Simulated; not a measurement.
# Sb2Au: the cost of one run

Program: an electronic-structure code. Level of theory: DFT PBE, scalar-relativistic, plane waves, PAW. These are calculated values, not measurements.

## Step 1: The structure to begin with

It takes space group Fm-3m (No. 225, cubic). Conventional cell: a = 6.656 Å, b = 6.656 Å, c = 6.656 Å, α = 90.00°, β = 90.00°, γ = 90.00°. Sb (site symmetry -43m) has 4 Au at 2.88 Å as nearest neighbours. Au (site symmetry m-3m) is surrounded by 8 Sb at 2.88 Å.

As a file:

```
CELL_PARAMETERS angstrom
0.00000 3.32800 3.32800
3.32800 0.00000 3.32800
3.32800 3.32800 0.00000
ATOMIC_POSITIONS crystal
Sb 0.25000 0.25000 0.25000
Sb 0.75000 0.75000 0.75000
Au 0.00000 0.00000 0.00000
```

The structure comes from the Crystallography Open Database.

(A quick probe on a coarse mesh, which set the mesh and smearing, is not shown.)

## Step 3: A loose first relaxation

File input.yaml:

```yaml
crystal:
  lattice:
    - [0.0, 3.3280001941, 3.3280001941]
    - [3.3280001941, 0.0, 3.3280001941]
    - [3.3280001941, 3.3280001941, 0.0]
  atoms:
    - { symbol: Sb, position: [0.25, 0.25, 0.25] }
    - { symbol: Sb, position: [0.75, 0.75, 0.75] }
    - { symbol: Au, position: [0.0, 0.0, 0.0] }
basis:
  ecutwfc: 420
kpoints:
  mp_grid: { grid: [6, 6, 6] }
hamiltonian:
  xc: pbe
scf:
  occupations: { method: gaussian, width: 0.1 }
output:
  forces: true
  stress: true
  eigenvalues: true
relax:
  adjacent_minimum: "off"
  f_tol: 0.05
  max_steps: 80
  cell: { stress_tol: 0.5 }
```

Launch:

```console
$ dft run input.yaml --threads 4 --pin off --max-ram 10240MiB --backend cpu --events-out ev --progress --plain --runs-dir out
```

What time and memory should one allow on 4 threads of Arm Neoverse V2, shared host?

About 3 s, with a peak of 0.41 GiB.
